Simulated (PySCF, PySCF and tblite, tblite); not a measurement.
# C₆H₉N: a scan of pyramidal angle, part 3 of 4

PySCF and tblite. Atoms count from 0. Earlier steps stand in the parts before.

## 14. Couplings, coordinate held at 44.9: B3LYP/pcJ-1+6-31G*

The job: settings as JSON, then the geometry in Å.

```
{"job": {"kind": "j", "xc": "B3LYP", "basis": {"default": "6-31G*", "H": "pcJ-1", "N": "pcJ-1"}, "nuclei": ["H", "N"], "every": 2, "pop": false}, "charge": 0, "multiplicity": 1}
C      2.592659    -0.549562     0.192153
C      1.684687     0.052628    -0.569412
C      0.269400     0.090294    -0.295085
C     -0.695404     0.594522    -1.068253
C     -2.030754     0.379890    -0.419771
N     -1.741830     0.069548     0.997677
C     -0.377652    -0.497610     0.940390
H      2.328050    -1.070835     1.096344
H      3.636580    -0.549066    -0.069943
H      1.988831     0.557820    -1.477880
H     -0.588957     1.057664    -2.032086
H     -2.529427    -0.488723    -0.872008
H     -2.707485     1.232165    -0.502595
H     -1.557158     1.001116     1.372658
H      0.162056    -0.287501     1.864215
H     -0.455570    -1.586650     0.828335
```

The log of the run:

```text
coarse grid: 13160 points
cycle   1  E = -288.7514131214  dE =  9.395e-01  |g| = 4.415e-01  |ddm| = 3.540e+00
cycle   2  E = -288.7499826147  dE =  1.431e-03  |g| = 4.653e-01  |ddm| = 9.479e-01
cycle   3  E = -288.8039489592  dE = -5.397e-02  |g| = 7.563e-02  |ddm| = 5.120e-01
cycle   4  E = -288.8048066373  dE = -8.577e-04  |g| = 3.746e-02  |ddm| = 8.742e-02
cycle   5  E = -288.8051212088  dE = -3.146e-04  |g| = 1.153e-02  |ddm| = 4.396e-02
cycle   6  E = -288.8051501297  dE = -2.892e-05  |g| = 5.208e-03  |ddm| = 1.565e-02
cycle   7  E = -288.8051573422  dE = -7.212e-06  |g| = 4.577e-04  |ddm| = 5.160e-03
final grid: 126592 points
cycle   8  E = -288.7643731873  dE = -4.843e-05  |g| = 6.886e-03  |ddm| = 3.023e-02
cycle   9  E = -288.7643700438  dE =  3.143e-06  |g| = 7.782e-03  |ddm| = 1.450e-02
cycle  10  E = -288.7643858785  dE = -1.583e-05  |g| = 6.806e-04  |ddm| = 8.131e-03
cycle  11  E = -288.7643859643  dE = -8.587e-08  |g| = 3.168e-04  |ddm| = 8.772e-04
cycle  12  E = -288.7643859873  dE = -2.293e-08  |g| = 1.076e-04  |ddm| = 3.357e-04
cycle  13  E = -288.7643859901  dE = -2.784e-09  |g| = 2.905e-05  |ddm| = 1.232e-04
cycle  14  E = -288.7643859903  dE = -2.201e-10  |g| = 3.037e-06  |ddm| = 3.082e-05
converged SCF energy = -288.7643859903

Indirect spin-spin couplings (Hz)
  i      j    bonds     total        FC       PSO       DSO        SD
  5 N   10 H    3     -0.973    -1.110    -0.105     0.214     0.027
  5 N   11 H    2     -5.742    -5.739    -0.051     0.037     0.011
  5 N   12 H    2     -1.248    -1.193    -0.151     0.075     0.021
  5 N   13 H    1    -53.890   -50.586    -2.888    -0.363    -0.054
  5 N   14 H    2     -1.240    -1.189    -0.135     0.060     0.025
  5 N   15 H    2     -5.784    -5.786    -0.042     0.030     0.014
  7 H    8 H    2     -0.552     0.135     2.812    -3.499         -
  7 H    9 H    3     17.278    18.863     1.677    -3.261         -
  7 H   10 H    5      0.641     1.073     0.841    -1.274         -
  7 H   11 H    6     -2.302    -2.092     0.470    -0.680         -
  7 H   12 H    6     -1.384    -1.091     0.694    -0.987         -
  7 H   14 H    5      0.936     0.264    -1.559     2.231         -
  7 H   15 H    5      1.211     0.876    -0.796     1.130         -
  8 H    9 H    3     12.149    12.632     0.167    -0.650         -
  8 H   10 H    5      0.776     1.071     0.625    -0.920         -
  8 H   11 H    6     -2.459    -2.149     0.611    -0.921         -
  8 H   12 H    6     -1.394    -1.067     0.673    -1.001         -
  8 H   13 H    6     -0.290     0.018     0.583    -0.890         -
  8 H   15 H    5      0.485     0.860     0.633    -1.009         -
  9 H   10 H    4     -0.452    -0.785    -0.716     1.050         -
  9 H   11 H    5      0.897     1.199     0.649    -0.951         -
  9 H   12 H    5      0.252     0.541     0.653    -0.941         -
  9 H   13 H    5     -0.376    -0.052     0.610    -0.934         -
  9 H   14 H    4     -1.335    -0.777     0.990    -1.548         -
  9 H   15 H    4     -1.540    -1.012     0.987    -1.515         -
 10 H   11 H    3      2.588     2.950     0.824    -1.186         -
 10 H   12 H    3      3.249     3.404     0.452    -0.608         -
 10 H   13 H    4     -0.941    -0.403     0.951    -1.488         -
 10 H   14 H    4     -1.849    -1.127     1.323    -2.045         -
 10 H   15 H    4     -3.831    -3.168     1.145    -1.808         -
 11 H   12 H    2    -18.230   -17.787     1.701    -2.144         -
 11 H   13 H    3     13.018    13.570     2.810    -3.362         -
 11 H   14 H    4      1.861     2.406     1.518    -2.064         -
 11 H   15 H    4      7.312     7.249    -0.311     0.374         -
 12 H   13 H    3      7.717     7.599    -0.336     0.453         -
 12 H   14 H    4     -0.206     0.231     1.428    -1.864         -
 12 H   15 H    4      1.889     2.444     1.523    -2.078         -
 13 H   14 H    3      8.089     7.921    -0.429     0.596         -
 13 H   15 H    3     13.658    14.184     2.782    -3.309         -
 14 H   15 H    2    -15.277   -14.910     1.582    -1.949         -
```

Run time: 22 s. Hardware: 1 thread of Intel Xeon 6975P-C, shared host; peak memory 0.91 GiB.

In short: HOMO -6.11 eV, LUMO -0.69 eV; dipole 1.57 D.

## 15. Couplings, coordinate held at -0: B3LYP/pcJ-1+6-31G*

The job: settings as JSON, then the geometry in Å.

```
{"job": {"kind": "j", "xc": "B3LYP", "basis": {"default": "6-31G*", "H": "pcJ-1", "N": "pcJ-1"}, "nuclei": ["H", "N"], "every": 2, "pop": false}, "charge": 0, "multiplicity": 1}
C      2.625824    -0.553192     0.155888
C      1.692348    -0.058510    -0.650755
C      0.292953     0.067178    -0.319559
C     -0.663837     0.565202    -1.107437
C     -1.997584     0.549199    -0.435799
N     -1.679033    -0.014943     0.842536
C     -0.294787    -0.354798     1.002590
H      2.395082    -0.910758     1.144901
H      3.657489    -0.614257    -0.145802
H      1.961954     0.290713    -1.639831
H     -0.536672     0.941488    -2.107017
H     -2.722757    -0.061062    -1.004905
H     -2.420851     1.567088    -0.359757
H     -2.359114    -0.159362     1.558935
H      0.178623     0.187404     1.838568
H     -0.141170    -1.434273     1.175454
```

The log of the run:

```text
coarse grid: 13160 points
cycle   1  E = -288.7446886295  dE =  1.019e+00  |g| = 4.690e-01  |ddm| = 3.606e+00
cycle   2  E = -288.7281814914  dE =  1.651e-02  |g| = 5.573e-01  |ddm| = 9.890e-01
cycle   3  E = -288.8025160733  dE = -7.433e-02  |g| = 6.714e-02  |ddm| = 5.655e-01
cycle   4  E = -288.8032569806  dE = -7.409e-04  |g| = 3.122e-02  |ddm| = 7.580e-02
cycle   5  E = -288.8034656516  dE = -2.087e-04  |g| = 9.126e-03  |ddm| = 2.976e-02
cycle   6  E = -288.8034832885  dE = -1.764e-05  |g| = 3.816e-03  |ddm| = 1.152e-02
cycle   7  E = -288.8034870965  dE = -3.808e-06  |g| = 4.200e-04  |ddm| = 3.861e-03
final grid: 126592 points
cycle   8  E = -288.7622980483  dE = -4.529e-05  |g| = 6.562e-03  |ddm| = 2.974e-02
cycle   9  E = -288.7622946624  dE =  3.386e-06  |g| = 7.607e-03  |ddm| = 1.373e-02
cycle  10  E = -288.7623094683  dE = -1.481e-05  |g| = 7.411e-04  |ddm| = 7.688e-03
cycle  11  E = -288.7623095699  dE = -1.015e-07  |g| = 2.872e-04  |ddm| = 8.181e-04
cycle  12  E = -288.7623095866  dE = -1.669e-08  |g| = 8.985e-05  |ddm| = 2.775e-04
cycle  13  E = -288.7623095883  dE = -1.757e-09  |g| = 3.632e-05  |ddm| = 1.153e-04
cycle  14  E = -288.7623095887  dE = -3.707e-10  |g| = 6.676e-06  |ddm| = 4.030e-05
converged SCF energy = -288.7623095887

Indirect spin-spin couplings (Hz)
  i      j    bonds     total        FC       PSO       DSO        SD
  5 N   10 H    3     -5.252    -5.306    -0.166     0.210     0.011
  5 N   11 H    2     -1.356    -1.346    -0.098     0.068     0.019
  5 N   12 H    2     -1.317    -1.304    -0.098     0.067     0.018
  5 N   13 H    1   -102.787   -98.981    -2.906    -0.429    -0.470
  5 N   14 H    2     -1.353    -1.339    -0.089     0.055     0.020
  5 N   15 H    2     -1.366    -1.355    -0.089     0.055     0.022
  7 H    8 H    2     -0.461     0.221     2.814    -3.496         -
  7 H    9 H    3     17.126    18.712     1.673    -3.259         -
  7 H   10 H    5      0.613     1.047     0.841    -1.276         -
  7 H   11 H    6     -1.930    -1.666     0.604    -0.868         -
  7 H   12 H    6     -1.905    -1.641     0.606    -0.871         -
  7 H   14 H    5      1.146     0.597    -1.232     1.781         -
  7 H   15 H    5      1.152     0.621    -1.193     1.724         -
  8 H    9 H    3     12.085    12.571     0.162    -0.647         -
  8 H   10 H    5      0.762     1.052     0.614    -0.904         -
  8 H   11 H    6     -1.993    -1.678     0.635    -0.949         -
  8 H   12 H    6     -1.971    -1.657     0.633    -0.946         -
  8 H   13 H    6     -0.265     0.007     0.893    -1.166         -
  8 H   14 H    5      0.344     0.694     0.585    -0.935         -
  8 H   15 H    5      0.350     0.703     0.594    -0.947         -
  9 H   10 H    4     -0.390    -0.775    -0.802     1.187         -
  9 H   11 H    5      0.518     0.793     0.619    -0.894         -
  9 H   12 H    5      0.503     0.777     0.616    -0.891         -
  9 H   13 H    5      0.611     0.934     1.319    -1.642         -
  9 H   14 H    4     -1.499    -0.959     0.980    -1.521         -
  9 H   15 H    4     -1.508    -0.970     0.980    -1.518         -
 10 H   11 H    3      3.195     3.412     0.569    -0.787         -
 10 H   12 H    3      3.237     3.452     0.565    -0.780         -
 10 H   13 H    4      1.456     1.922     2.030    -2.496         -
 10 H   14 H    4     -2.946    -2.275     1.236    -1.908         -
 10 H   15 H    4     -3.005    -2.337     1.229    -1.898         -
 11 H   12 H    2    -17.241   -16.866     1.661    -2.036         -
 11 H   13 H    3     -0.413    -0.291     1.240    -1.361         -
 11 H   14 H    4     10.899    11.436     1.614    -2.151         -
 11 H   15 H    4      7.114     7.406     0.740    -1.032         -
 12 H   13 H    3     -0.227    -0.112     1.203    -1.318         -
 12 H   14 H    4      6.547     6.849     0.780    -1.082         -
 12 H   15 H    4     10.976    11.513     1.614    -2.152         -
 13 H   14 H    3     -0.264    -0.186     1.147    -1.225         -
 13 H   15 H    3     -0.462    -0.376     1.187    -1.274         -
 14 H   15 H    2    -10.844   -10.540     1.535    -1.839         -
```

Run time: 23 s. Hardware: 1 thread of Intel Xeon 6975P-C, shared host; peak memory 0.92 GiB.

This run: HOMO -5.22 eV, LUMO -0.51 eV; dipole 0.34 D.

## 16. Couplings, coordinate held at -44.9: B3LYP/pcJ-1+6-31G*

The job: settings as JSON, then the geometry in Å.

```
{"job": {"kind": "j", "xc": "B3LYP", "basis": {"default": "6-31G*", "H": "pcJ-1", "N": "pcJ-1"}, "nuclei": ["H", "N"], "every": 2, "pop": false}, "charge": 0, "multiplicity": 1}
C      2.587627    -0.584884     0.176246
C      1.641978    -0.181853    -0.666679
C      0.264014     0.051920    -0.311455
C     -0.707232     0.524414    -1.096372
C     -1.973838     0.667222    -0.306973
N     -1.781145    -0.150469     0.910937
C     -0.311218    -0.164230     1.071677
H      2.383924    -0.775236     1.216456
H      3.603283    -0.736653    -0.146966
H      1.885531     0.005682    -1.705382
H     -0.634695     0.808357    -2.129973
H     -2.872077     0.360535    -0.845235
H     -2.105591     1.715906    -0.005878
H     -1.952995    -1.090299     0.550471
H     -0.021561     0.670020     1.723518
H      0.012265    -1.092101     1.544358
```

The log of the run:

```text
coarse grid: 13160 points
cycle   1  E = -288.7518462252  dE =  9.401e-01  |g| = 4.412e-01  |ddm| = 3.540e+00
cycle   2  E = -288.7504676342  dE =  1.379e-03  |g| = 4.648e-01  |ddm| = 9.477e-01
cycle   3  E = -288.8043483392  dE = -5.388e-02  |g| = 7.535e-02  |ddm| = 5.119e-01
cycle   4  E = -288.8051985298  dE = -8.502e-04  |g| = 3.732e-02  |ddm| = 8.703e-02
cycle   5  E = -288.8055101908  dE = -3.117e-04  |g| = 1.148e-02  |ddm| = 4.378e-02
cycle   6  E = -288.8055387526  dE = -2.856e-05  |g| = 5.207e-03  |ddm| = 1.561e-02
cycle   7  E = -288.8055459723  dE = -7.220e-06  |g| = 4.578e-04  |ddm| = 5.163e-03
final grid: 126592 points
cycle   8  E = -288.7644031090  dE = -4.717e-05  |g| = 6.800e-03  |ddm| = 2.964e-02
cycle   9  E = -288.7643999793  dE =  3.130e-06  |g| = 7.701e-03  |ddm| = 1.393e-02
cycle  10  E = -288.7644153225  dE = -1.534e-05  |g| = 6.273e-04  |ddm| = 7.708e-03
cycle  11  E = -288.7644153949  dE = -7.241e-08  |g| = 2.869e-04  |ddm| = 7.932e-04
cycle  12  E = -288.7644154119  dE = -1.705e-08  |g| = 1.102e-04  |ddm| = 3.145e-04
cycle  13  E = -288.7644154149  dE = -2.993e-09  |g| = 3.202e-05  |ddm| = 1.349e-04
cycle  14  E = -288.7644154152  dE = -2.875e-10  |g| = 6.038e-06  |ddm| = 3.502e-05
converged SCF energy = -288.7644154152

Indirect spin-spin couplings (Hz)
  i      j    bonds     total        FC       PSO       DSO        SD
  5 N   10 H    3     -0.975    -1.112    -0.104     0.214     0.027
  5 N   11 H    2     -1.267    -1.212    -0.151     0.075     0.021
  5 N   12 H    2     -5.693    -5.689    -0.053     0.037     0.011
  5 N   13 H    1    -53.890   -50.585    -2.889    -0.362    -0.054
  5 N   14 H    2     -5.860    -5.862    -0.042     0.030     0.014
  5 N   15 H    2     -1.216    -1.166    -0.135     0.060     0.025
  7 H    8 H    2     -0.507     0.180     2.810    -3.497         -
  7 H    9 H    3     17.271    18.855     1.676    -3.260         -
  7 H   10 H    5      0.643     1.076     0.843    -1.276         -
  7 H   11 H    6     -1.366    -1.074     0.692    -0.984         -
  7 H   12 H    6     -2.331    -2.118     0.478    -0.691         -
  7 H   14 H    5      1.201     0.875    -0.774     1.100         -
  7 H   15 H    5      0.942     0.259    -1.591     2.274         -
  8 H    9 H    3     12.116    12.600     0.170    -0.653         -
  8 H   10 H    5      0.778     1.074     0.626    -0.921         -
  8 H   11 H    6     -1.377    -1.049     0.673    -1.001         -
  8 H   12 H    6     -2.487    -2.177     0.611    -0.921         -
  8 H   13 H    6     -0.289     0.019     0.584    -0.892         -
  8 H   14 H    5      0.482     0.856     0.630    -1.005         -
  9 H   10 H    4     -0.444    -0.781    -0.723     1.060         -
  9 H   11 H    5      0.241     0.532     0.659    -0.949         -
  9 H   12 H    5      0.869     1.166     0.637    -0.935         -
  9 H   13 H    5     -0.383    -0.054     0.626    -0.954         -
  9 H   14 H    4     -1.510    -0.987     0.976    -1.498         -
  9 H   15 H    4     -1.354    -0.791     0.998    -1.561         -
 10 H   11 H    3      3.241     3.396     0.453    -0.608         -
 10 H   12 H    3      2.597     2.961     0.828    -1.192         -
 10 H   13 H    4     -0.943    -0.406     0.947    -1.484         -
 10 H   14 H    4     -3.824    -3.158     1.151    -1.817         -
 10 H   15 H    4     -1.883    -1.162     1.320    -2.040         -
 11 H   12 H    2    -18.208   -17.766     1.702    -2.144         -
 11 H   13 H    3      7.700     7.584    -0.331     0.447         -
 11 H   14 H    4      1.869     2.423     1.524    -2.078         -
 11 H   15 H    4     -0.209     0.228     1.426    -1.862         -
 12 H   13 H    3     13.055    13.606     2.811    -3.362         -
 12 H   14 H    4      7.311     7.251    -0.303     0.363         -
 12 H   15 H    4      1.956     2.503     1.519    -2.065         -
 13 H   14 H    3     13.596    14.122     2.776    -3.302         -
 13 H   15 H    3      8.168     7.998    -0.438     0.608         -
 14 H   15 H    2    -15.436   -15.074     1.578    -1.940         -
```

Run time: 22 s. Hardware: 1 thread of Intel Xeon 6975P-C, shared host; peak memory 1 GiB.

Key values: HOMO -6.11 eV, LUMO -0.69 eV; dipole 1.57 D.

## 17. Couplings, coordinate held at 26.8: B3LYP/pcJ-1+6-31G*

The job: settings as JSON, then the geometry in Å.

```
{"job": {"kind": "j", "xc": "B3LYP", "basis": {"default": "6-31G*", "H": "pcJ-1", "N": "pcJ-1"}, "nuclei": ["H", "N"], "every": 2, "pop": false}, "charge": 0, "multiplicity": 1}
C      2.625372    -0.548794     0.159341
C      1.692823    -0.060475    -0.652437
C      0.290857     0.053079    -0.329752
C     -0.666736     0.551856    -1.115334
C     -1.996522     0.524474    -0.435604
N     -1.733343    -0.253667     0.759748
C     -0.305249    -0.372189     0.987810
H      2.391796    -0.907130     1.147415
H      3.657861    -0.608237    -0.139548
H      1.964157     0.288928    -1.640930
H     -0.542400     0.944226    -2.108887
H     -2.762946     0.029374    -1.046544
H     -2.348934     1.552687    -0.234668
H     -2.292506    -0.028650     1.567571
H      0.072066     0.269594     1.802661
H     -0.054057    -1.411021     1.233429
```

The log of the run:

```text
coarse grid: 13160 points
cycle   1  E = -288.7490562308  dE =  9.834e-01  |g| = 4.646e-01  |ddm| = 3.576e+00
cycle   2  E = -288.7366281559  dE =  1.243e-02  |g| = 5.351e-01  |ddm| = 1.009e+00
cycle   3  E = -288.8062617907  dE = -6.963e-02  |g| = 7.202e-02  |ddm| = 5.687e-01
cycle   4  E = -288.8071023791  dE = -8.406e-04  |g| = 3.167e-02  |ddm| = 7.696e-02
cycle   5  E = -288.8073144353  dE = -2.121e-04  |g| = 9.697e-03  |ddm| = 3.153e-02
cycle   6  E = -288.8073330250  dE = -1.859e-05  |g| = 4.567e-03  |ddm| = 1.278e-02
cycle   7  E = -288.8073385563  dE = -5.531e-06  |g| = 4.520e-04  |ddm| = 4.589e-03
final grid: 126592 points
cycle   8  E = -288.7662093907  dE = -4.383e-05  |g| = 6.749e-03  |ddm| = 2.938e-02
cycle   9  E = -288.7662058778  dE =  3.513e-06  |g| = 7.782e-03  |ddm| = 1.420e-02
cycle  10  E = -288.7662214659  dE = -1.559e-05  |g| = 7.195e-04  |ddm| = 8.007e-03
cycle  11  E = -288.7662215618  dE = -9.595e-08  |g| = 2.965e-04  |ddm| = 8.405e-04
cycle  12  E = -288.7662215799  dE = -1.806e-08  |g| = 9.946e-05  |ddm| = 3.061e-04
cycle  13  E = -288.7662215822  dE = -2.284e-09  |g| = 3.644e-05  |ddm| = 1.263e-04
cycle  14  E = -288.7662215825  dE = -3.743e-10  |g| = 7.122e-06  |ddm| = 4.052e-05
converged SCF energy = -288.7662215825

Indirect spin-spin couplings (Hz)
  i      j    bonds     total        FC       PSO       DSO        SD
  5 N   10 H    3     -3.937    -3.999    -0.156     0.208     0.011
  5 N   11 H    2     -5.706    -5.744    -0.051     0.046     0.043
  5 N   12 H    2      0.623     0.671    -0.130     0.089    -0.007
  5 N   13 H    1    -80.322   -76.783    -2.853    -0.389    -0.297
  5 N   14 H    2      0.617     0.664    -0.122     0.079    -0.004
  5 N   15 H    2     -5.661    -5.702    -0.037     0.032     0.046
  7 H    8 H    2     -0.436     0.251     2.815    -3.501         -
  7 H    9 H    3     17.147    18.733     1.673    -3.259         -
  7 H   10 H    5      0.615     1.049     0.842    -1.276         -
  7 H   11 H    6     -1.771    -1.498     0.644    -0.917         -
  7 H   12 H    6     -2.183    -1.935     0.565    -0.812         -
  7 H   14 H    5      1.207     0.754    -1.035     1.488         -
  7 H   15 H    5      1.093     0.485    -1.382     1.990         -
  8 H    9 H    3     12.086    12.572     0.163    -0.649         -
  8 H   10 H    5      0.761     1.052     0.617    -0.907         -
  8 H   11 H    6     -1.824    -1.506     0.649    -0.967         -
  8 H   12 H    6     -2.275    -1.964     0.624    -0.935         -
  8 H   13 H    6     -0.292    -0.014     0.861    -1.140         -
  8 H   14 H    5      0.428     0.788     0.601    -0.962         -
  8 H   15 H    5      0.302     0.649     0.576    -0.923         -
  9 H   10 H    4     -0.397    -0.774    -0.788     1.165         -
  9 H   11 H    5      0.444     0.722     0.630    -0.907         -
  9 H   12 H    5      0.638     0.917     0.617    -0.896         -
  9 H   13 H    5      0.409     0.744     1.254    -1.588         -
  9 H   14 H    4     -1.552    -1.022     0.972    -1.502         -
  9 H   15 H    4     -1.480    -0.930     0.990    -1.541         -
 10 H   11 H    3      3.360     3.543     0.519    -0.702         -
 10 H   12 H    3      3.110     3.377     0.645    -0.912         -
 10 H   13 H    4      0.555     1.054     1.902    -2.401         -
 10 H   14 H    4     -3.328    -2.666     1.198    -1.859         -
 10 H   15 H    4     -2.744    -2.062     1.274    -1.956         -
 11 H   12 H    2    -17.592   -17.188     1.685    -2.089         -
 11 H   13 H    3     -0.514    -0.280     1.658    -1.892         -
 11 H   14 H    4      8.317     8.855     1.604    -2.142         -
 11 H   15 H    4      2.808     3.161     1.072    -1.425         -
 12 H   13 H    3      6.448     6.427     0.322    -0.302         -
 12 H   14 H    4      7.774     7.973     0.404    -0.602         -
 12 H   15 H    4      8.308     8.845     1.601    -2.137         -
 13 H   14 H    3      6.595     6.540     0.270    -0.215         -
 13 H   15 H    3     -0.503    -0.305     1.606    -1.804         -
 14 H   15 H    2    -11.984   -11.653     1.560    -1.890         -
```

Wall time 22 s (1 thread of Intel Xeon 6975P-C, shared host); peak memory 0.92 GiB.

Key values: HOMO -5.52 eV, LUMO -0.55 eV; dipole 0.99 D.

[end of part 3 of 4]
